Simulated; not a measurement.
# RbTiC2: properties of a relaxed candidate

This session takes a relaxed cell of RbTiC2 and sets out to see whether it has a gap, which orbitals make up the states near it and how charge is shared.

Program: an electronic-structure code. Level of theory: DFT PBE, scalar-relativistic, plane waves, PAW. These are calculated values, not measurements.

2 further runs of the same task are left out: 2 that didn't finish.

## (1) The structure to begin with

Symmetry: P6_3/mmc, No. 194, hexagonal system. Conventional cell: a = 3.334 Å, b = 3.334 Å, c = 13.684 Å, α = 90.00°, β = 90.00°, γ = 120.00°. Rb (site symmetry -6m2) has 6 C at 3.13 Å and 6 Rb at 3.33 Å and 2 Ti at 3.42 Å as nearest neighbours. Ti (site symmetry -3m) has 6 C at 2.15 Å as nearest neighbours. C (site symmetry 3m) is surrounded by 3 Ti at 2.15 Å.

Structure file:

```
Rb Ti C
1.0
     3.33377    0.00000    0.00000
    -1.66689    2.88713    0.00000
     0.00000    0.00000   13.68437
Rb Ti C
2 2 4
Direct
  0.00000 0.00000 0.25000
  0.00000 0.00000 0.75000
  0.00000 0.00000 0.00000
  0.00000 0.00000 0.50000
  0.66667 0.33333 0.06937
  0.33333 0.66667 0.93063
  0.33333 0.66667 0.56937
  0.66667 0.33333 0.43063
```

The cell was relaxed beforehand at this level, from a generated guess; it is a trial structure. At a tolerance of 0.05 Å it has space group P6_3/mmc (No. 194); it has 16.46 Å³/atom, an uncorrected energy of +1.01 eV/atom over the elements.

## (2) Bands, states and charges

input.yaml

```yaml
crystal:
  lattice:
    - [3.3337708939, 0.0, 0.0]
    - [-1.6668854469, 2.8871302845, 0.0]
    - [0.0, 0.0, 13.6843741601]
  atoms:
    - { symbol: Rb, position: [0.0, 0.0, 0.25] }
    - { symbol: Rb, position: [0.0, 0.0, 0.75] }
    - { symbol: Ti, position: [0.0, 0.0, 0.0] }
    - { symbol: Ti, position: [0.0, 0.0, 0.5] }
    - { symbol: C, position: [0.6666666667, 0.3333333333, 0.0693679704] }
    - { symbol: C, position: [0.3333333333, 0.6666666667, 0.9306320296] }
    - { symbol: C, position: [0.3333333333, 0.6666666667, 0.5693679704] }
    - { symbol: C, position: [0.6666666667, 0.3333333333, 0.4306320296] }
basis:
  ecutwfc: 420
kpoints:
  mp_grid: { grid: [15, 15, 4] }
  band_path:
    path:
      - [[0.0, 0.0, 0.0], [0.5, 0.0, 0.0], [0.33333333, 0.33333333, 0.0], [0.0, 0.0, 0.0], [0.0, 0.0, 0.5], [0.5, 0.0, 0.5], [0.33333333, 0.33333333, 0.5], [0.0, 0.0, 0.5]]
      - [[0.5, 0.0, 0.5], [0.5, 0.0, 0.0]]
      - [[0.33333333, 0.33333333, 0.5], [0.33333333, 0.33333333, 0.0]]
    npoints: 14
hamiltonian:
  xc: pbe
scf:
  occupations: { method: gaussian, width: 0.1 }
  n_extra_bands: 20
output:
  forces: true
  stress: true
  eigenvalues: true
  populations: true
  dos: { projected: true, de: 0.02, nscf_kmesh: { grid: [18, 18, 5] } }
  bader: true
  write_density: true
  write_potential: true
  elf: true
  volumetric_format: npy
```

On the command line:

```console
dft run input.yaml --threads 1 --pin off --max-ram 2048MiB --backend cpu --events-out ev --progress --plain --runs-dir out
```

Standard output:

```text
Warning: RAYON_NUM_THREADS=1 ignored (pool sized by the plan → 1); use --threads N
scf.n_extra_bands = 20 over 29 filled bands (N_el = 58.0): the run solves 49 bands
Engine: dft, aarch64-unknown-linux-gnu
Pseudopotentials: kind: paw
Pseudopotential: Rb, paw, valence charge 9, recommended cutoff 420 eV (normal), Rb.paw
Pseudopotential: Ti, paw, valence charge 12, recommended cutoff 420 eV (normal), Ti.paw
Pseudopotential: C, paw, valence charge 4, recommended cutoff 420 eV (normal), C.paw
Functional definition: PBE
  parameter kappa = 0.804
  parameter beta = 0.06672455060314922
  exchange = pbe_x(kappa = kappa, mu = beta*pi^2/3)
  correlation = pbe_c(beta = beta)
Crystal: 8 atoms, lattice volume = 131.713 Å³
Basis set: ecut = 420 eV, 2613 PW (Γ), exchange–correlation on 48×48×192 points (8 copies of the dense FFT grid, shifted against one another)
Bands: 49, of which v1, the nominal top of the filled ones, is band 29 counted from 1 (28 counted from 0)
Symmetry: 24 space group operations
Space group: P63/mmc (ITA 194), of the structure as read, at distance tolerance 5.1e-5 Å
k-points: 81 of 900
Non-local potential: Rb, projectors of the file, l = 0: 3, l = 1: 2, l = 2: 2
Non-local potential: Ti, projectors of the file, l = 0: 3, l = 1: 2, l = 2: 3, l = 3: 1
Non-local potential: C, projectors of the file, l = 0: 2, l = 1: 2, l = 2: 1
PAW form: soft (Blöchl's): semilocal exchange-correlation on the pseudo side does not see the compensation charge
PAW one-centre angular grid: Rb, 110 points (default); XC on 64 Gauss nodes
PAW one-centre angular grid: Ti, 590 points (default); XC on 64 Gauss nodes
PAW one-centre angular grid: C, 110 points (default); XC on 64 Gauss nodes
Initial density: superposition of atomic densities (neutral atoms: chi_scale 0, normalization atom), corrected by the library's trained network
Initial wavefunctions: pseudopotential atomic-orbital guess
Functional: x = pbe(κ = 0.804, μ = 0.2195149727645171), c = pbe(β = 0.06672455060314922)
SCF iter   1: F=—  HF=-12529.725821 eV  |F-HF|=—  |Δ(HF+E_count)|=         —  Δρ=7.41e-3  dr2=9.62e-2  ethr=1.77e-3  ⟨swp⟩=5.6  Hψ=18100  notcnv=0  defer=388
preconditioner: auto → Kerker (q_TF=auto, 2.380 Å⁻¹)  [metal: Δε(μ)=0.013 eV  Ē_g=10.889 eV  σ=0.100 eV  W_gap=0.07  n_scr=40 (ndim 8)  ℏωp=19.9 eV  f_vac=0.000  D(μ)=4.51/eV (n_scr^D=40)]
SCF iter   2: F=—  HF=-12529.714858 eV  |F-HF|=—  |Δ(HF+E_count)|=   1.10e-2  Δρ=4.32e-3  dr2=3.75e-2  ethr=1.66e-4  ⟨swp⟩=1.0  Hψ=4617  notcnv=0  defer=469
SCF iter   3: F=—  HF=-12529.709323 eV  |F-HF|=—  |Δ(HF+E_count)|=   5.53e-3  Δρ=5.93e-4  dr2=2.97e-4  ethr=6.47e-5  ⟨swp⟩=2.0  Hψ=3643  notcnv=0  defer=469
SCF iter   4: F=—  HF=-12529.709333 eV  |F-HF|=—  |Δ(HF+E_count)|=   1.01e-5  Δρ=1.73e-4  dr2=7.13e-5  ethr=5.13e-7  ⟨swp⟩=2.2  Hψ=4960  notcnv=0  defer=469
SCF iter   5: F=—  HF=-12529.709305 eV  |F-HF|=—  |Δ(HF+E_count)|=   2.84e-5  Δρ=7.00e-5  dr2=1.82e-5  ethr=1.23e-7  ⟨swp⟩=2.0  Hψ=4363  notcnv=0  defer=698
SCF iter   6: F=—  HF=-12529.709306 eV  |F-HF|=—  |Δ(HF+E_count)|=   1.68e-6  Δρ=3.72e-5  dr2=7.72e-6  ethr=3.13e-8  ⟨swp⟩=2.5  Hψ=4148  notcnv=0  defer=716
SCF iter   7: F=—  HF=-12529.709305 eV  |F-HF|=—  |Δ(HF+E_count)|=   1.10e-6  Δρ=1.60e-5  dr2=1.57e-6  ethr=1.33e-8  ⟨swp⟩=2.1  Hψ=3426  notcnv=0  defer=722
SCF iter   8: F=—  HF=-12529.709305 eV  |F-HF|=—  |Δ(HF+E_count)|=   3.24e-7  Δρ=4.60e-6  dr2=1.19e-7  ethr=2.71e-9  ⟨swp⟩=2.0  Hψ=3541  notcnv=0  defer=730
SCF iter   9: F=-12529.709305 eV  HF=-12529.709305 eV  |F-HF|=3.73e-10  |Δ(HF+E_count)|=   1.35e-8  Δρ=1.06e-6  dr2=2.52e-9  ethr=1.72e-10  ⟨swp⟩=14.6  Hψ=27465  notcnv=0
SCF 1 converged in 9 iterations: F = -12529.709305 eV  dr2 = 2.52e-9
NSCF: frozen V_eff on 129 k-points
NSCF: frozen V_eff on 111 k-points
SCF converged after 9 iterations
Free energy (F): -12529.709305 eV
Harris-Foulkes:  -12529.709305 eV  (|F-HF|=3.73e-10)
Internal energy: -12529.686256 eV  (E = F + TS)
E sigma→0 (E₀):  -12529.697780 eV
Entropy (-TS):   -0.023049 eV (-2.881 meV/atom)
Fermi energy:    8.855995 eV
--- Per-component energies (eV) ---
  E_band       = -462.459440
  E_kinetic    = 1266.286982
  E_local      = -3926.194806  (includes V_loc(G=0)·N_el)
  E_nonlocal   = 468.446018
  E_hartree    = 1457.740744
  E_xc         = -645.590422
  E_vxc        = -752.248474  (∫ρ·V_xc dr)
  E_paw        = -7722.118123  (= ΣΔE_a)
  E_vpaw       = -434.233638  (= ΣTr[D̂ρ^β])
  E_aug_tail   = 0.000288  (compensation charges beyond the density's cutoff)
  E_ewald      = -3428.256937
  E_smearing   = -0.023049  (= −TS)
  E_closure    = 0.000000  (closes the sum)
  Σ components = -12529.709305   (vs F -12529.709305, Δ=0.00e0)
--- Forces (eV/Å), atoms counted from 1 ---
  atom   1  Rb    -0.00000000     0.00000000     0.00000000
  atom   2  Rb     0.00000000    -0.00000000     0.00000000
  atom   3  Ti    -0.00000000    -0.00000000     0.00000000
  atom   4  Ti     0.00000000     0.00000000     0.00000000
  atom   5  C      0.00000000    -0.00000000     0.00050747
  atom   6  C     -0.00000000     0.00000000    -0.00050747
  atom   7  C     -0.00000000    -0.00000000     0.00050747
  atom   8  C      0.00000000     0.00000000    -0.00050747
  max |Σ_I F_I| component: 1.85e-17 eV/Å
--- Stress (GPa, compression-positive) ---
        0.022364       0.000000       0.000000
        0.000000       0.022364       0.000000
        0.000000       0.000000      -0.007668
  P = ⅓ Tr σ = 0.0124 GPa (0.124 kbar)
--- Band table (eV; the first three rows and the last of 81) ---
  k-point 0: bands = ["-47.3008", "-47.3008", "-23.6377", "-23.6374", "-23.4813", "-23.4813", "-23.4813", "-23.4813", "-19.4876", "-19.4865", "-3.8494", "-3.6459", "-2.4935", "-2.4935", "-2.4931", "-2.4931", "-2.2212", "-1.7199", "0.7794", "1.3705", "5.7050", "6.4458", "6.4458", "6.4487", "6.4487", "6.6011", "8.8223", "10.1415", "10.3557", "10.7709", "10.7709", "10.7848", "10.7848", "10.9497", "10.9497", "10.9712", "10.9712", "11.4007", "12.6941", "13.3006", "14.6509", "14.6509", "14.9984", "14.9984", "15.9382", "15.9382", "16.2724", "16.3512", "16.3512"]
  k-point 1: bands = ["-47.3008", "-47.3008", "-23.6377", "-23.6374", "-23.4813", "-23.4813", "-23.4813", "-23.4813", "-19.4874", "-19.4866", "-3.8241", "-3.6815", "-2.4934", "-2.4934", "-2.4932", "-2.4932", "-2.1483", "-1.7965", "0.8693", "1.2851", "5.8214", "6.4453", "6.4462", "6.4462", "6.4483", "6.4483", "8.9916", "9.8116", "10.6473", "10.7723", "10.7723", "10.7822", "10.7822", "10.9534", "10.9534", "10.9686", "10.9686", "11.2727", "12.8137", "13.2336", "14.6907", "14.6907", "14.9310", "14.9310", "16.0149", "16.0149", "16.2797", "16.3015", "16.3015"]
  k-point 2: bands = ["-47.3008", "-47.3008", "-23.6376", "-23.6376", "-23.4813", "-23.4813", "-23.4813", "-23.4813", "-19.4870", "-19.4870", "-3.7578", "-3.7578", "-2.4933", "-2.4933", "-2.4933", "-2.4933", "-1.9742", "-1.9742", "1.0793", "1.0793", "6.1157", "6.1157", "6.4472", "6.4472", "6.4472", "6.4472", "9.3763", "9.3763", "10.7767", "10.7767", "10.7767", "10.7767", "10.9617", "10.9617", "10.9617", "10.9617", "10.9874", "10.9874", "13.0474", "13.0474", "14.7985", "14.7985", "14.7985", "14.7985", "16.1704", "16.1704", "16.1704", "16.1704", "16.3447"]
  k-point 80: bands = ["-47.2800", "-47.2800", "-23.6165", "-23.6165", "-23.6165", "-23.6165", "-23.6050", "-23.6050", "-19.0597", "-19.0597", "-4.1600", "-4.1600", "-4.1032", "-4.1032", "-2.9096", "-2.9096", "0.2680", "0.2680", "0.3789", "0.3789", "6.0576", "6.0576", "6.1242", "6.1242", "6.6778", "6.6778", "8.4238", "8.4238", "8.6904", "8.6904", "9.0924", "9.0924", "10.7990", "10.7990", "12.3523", "12.3523", "12.3594", "12.3594", "13.2261", "13.2261", "13.7199", "13.7199", "15.0272", "15.0272", "15.2026", "15.2026", "16.1442", "16.1442", "16.4475"]
--- Löwdin populations: 8 sites ---
  site symbol       q [e]
     0     Rb      8.1947
     1     Rb      8.1947
     2     Ti     11.1578
     3     Ti     11.1578
     4      C      4.7482
     5      C      4.7482
     6      C      4.7482
     7      C      4.7482
  spilling = 0.005207 (of n_electrons = 58.000000)
--- Bader charges: 8 sites ---
  site symbol  charge [e]  shift [e]
     0     Rb      0.7157     0.0000
     1     Rb      0.7157     0.0000
     2     Ti      1.6536     0.0007
     3     Ti      1.6536     0.0007
     4      C     -1.1847     0.0003
     5      C     -1.1846     0.0003
     6      C     -1.1846     0.0003
     7      C     -1.1846     0.0003
  estimated error of the sums over rays = 5.6e-4 e
```

Wall time 2.4 min (1 thread of Arm Neoverse V1, shared host); peak memory 0.77 GiB.

Site by site:

| atom | Löwdin electrons | Bader charge (e) | Bader volume (Å³) |
| --- | --- | --- | --- |
| Rb1 | 8.19 | +0.72 | 23.0 |
| Rb2 | 8.19 | +0.72 | 23.0 |
| Ti3 | 11.16 | +1.65 | 9.0 |
| Ti4 | 11.16 | +1.65 | 9.0 |
| C5 | 4.75 | -1.18 | 16.9 |
| C6 | 4.75 | -1.18 | 16.9 |
| C7 | 4.75 | -1.18 | 16.9 |
| C8 | 4.75 | -1.18 | 16.9 |

The Löwdin counts miss 0.30 of the 58 electrons, which the atomic orbitals do not span, so they are no charges.

bands.tsv at the labelled points (eV, zero at the Fermi level; the bands nearest the Fermi level):

| point | band 27 | band 28 | band 29 | band 30 | band 31 | band 32 | band 33 | band 34 |
| --- | --- | --- | --- | --- | --- | --- | --- | --- |
| Γ | -0.03 | 1.29 | 1.50 | 1.92 | 1.92 | 1.93 | 1.93 | 2.09 |
| M | -0.99 | -0.56 | -0.07 | -0.03 | 0.03 | 0.64 | 1.85 | 2.25 |
| K | -0.49 | -0.49 | -0.11 | -0.11 | -0.03 | 0.50 | 1.81 | 2.05 |
| Γ | -0.03 | 1.29 | 1.50 | 1.92 | 1.92 | 1.93 | 1.93 | 2.09 |
| A | 0.52 | 0.52 | 1.92 | 1.92 | 1.92 | 1.92 | 2.11 | 2.11 |
| L | -0.77 | -0.77 | -0.02 | -0.02 | 0.32 | 0.32 | 1.99 | 1.99 |
| H | -0.43 | -0.43 | -0.17 | -0.17 | 0.24 | 0.24 | 1.94 | 1.94 |
| A | 0.52 | 0.52 | 1.92 | 1.92 | 1.92 | 1.92 | 2.11 | 2.11 |
| L | -0.77 | -0.77 | -0.02 | -0.02 | 0.32 | 0.32 | 1.99 | 1.99 |
| M | -0.99 | -0.56 | -0.07 | -0.03 | 0.03 | 0.64 | 1.85 | 2.25 |
| H | -0.43 | -0.43 | -0.17 | -0.17 | 0.24 | 0.24 | 1.94 | 1.94 |
| K | -0.49 | -0.49 | -0.11 | -0.11 | -0.03 | 0.50 | 1.81 | 2.05 |

Counts of states by energy window (eV from the Fermi level), total and by projection:

```
from  to  total  Ti 3d  C 2p
  -8  -7   0.66   0.05  0.02
  -7  -6   0.00   0.00  0.00
  -6  -5   0.00   0.00  0.00
  -5  -4   0.00   0.00  0.00
  -4  -3   2.29   0.59  1.47
  -3  -2   5.42   1.55  3.45
  -2  -1   5.08   1.33  3.32
  -1   0   5.17   1.12  3.60
   0   1   3.83   0.61  2.86
   1   2   2.41   0.32  1.70
   2   3   5.84   3.64  0.77
   3   4   8.53   4.88  1.50
   4   5   2.57   0.59  0.34
   5   6   4.11   0.86  0.51
```

A further 39 or so states lie below the table's range.

Density in a lattice plane of the grid's cell (edges 3.33 and 13.68 Å, at 0.000 of the third edge), which holds Rb and Ti.

Values in e/Å³, 12 rows by 6 columns:
```
 0.18  0.17  0.25  0.33  0.25  0.17
 0.36  0.21  0.08  0.06  0.08  0.21
 0.97  2.00  0.41  0.07  0.41  2.00
 0.32  0.19  0.08  0.06  0.08  0.19
 0.17  0.17  0.25  0.33  0.25  0.17
10.06  4.15  0.31  0.26  0.31  4.15
 0.17  0.17  0.25  0.33  0.25  0.17
 0.32  0.19  0.08  0.06  0.08  0.19
 0.97  2.00  0.41  0.07  0.41  2.00
 0.36  0.21  0.08  0.06  0.08  0.21
 0.18  0.17  0.25  0.33  0.25  0.17
10.16  4.30  0.31  0.26  0.31  4.30
```
Columns run along the first of these edges and rows up along the second, over one cell in 6 and 12 even steps from the bottom left corner. Atoms in the plane (fractional): Rb at (0.00, 0.25), Rb at (0.00, 0.75), Ti at (0.00, 0.00), Ti at (0.00, 0.50).

ELF in the same plane.

Values, 12 rows by 6 columns:
```
0.06 0.15 0.61 0.74 0.61 0.15
0.54 0.31 0.07 0.11 0.07 0.31
0.01 0.77 0.71 0.03 0.71 0.77
0.55 0.28 0.06 0.10 0.06 0.28
0.06 0.14 0.61 0.74 0.61 0.14
0.00 0.61 0.13 0.37 0.13 0.61
0.06 0.14 0.61 0.74 0.61 0.14
0.55 0.28 0.06 0.10 0.06 0.28
0.01 0.77 0.71 0.03 0.71 0.77
0.54 0.31 0.07 0.11 0.07 0.31
0.06 0.15 0.61 0.74 0.61 0.15
0.00 0.61 0.13 0.36 0.13 0.61
```
Columns run along the first of these edges and rows up along the second, over one cell in 6 and 12 even steps from the bottom left corner. Atoms in the plane (fractional): Rb at (0.00, 0.25), Rb at (0.00, 0.75), Ti at (0.00, 0.00), Ti at (0.00, 0.50).

Both are smooth fields of the valence electrons: close to the nuclei they are not physical.

Maxima of ELF outside the ion cores: 0.85 beside C, off the lines to its neighbours, 0.8 Å from C.

## (3) Results

| quantity | value |
| --- | --- |
| gap | none (metal) |
| states at the Fermi level | 4.82 per eV per cell |
| Bader charges | Rb +0.72, Ti +1.65, C -1.18 e |

It comes out metallic. Of the projected weight within 0.25 eV of the Fermi level, the largest part is C 2p (75 %). Bader charges reach 1.7 e, so charge transfer in this metal is strong.
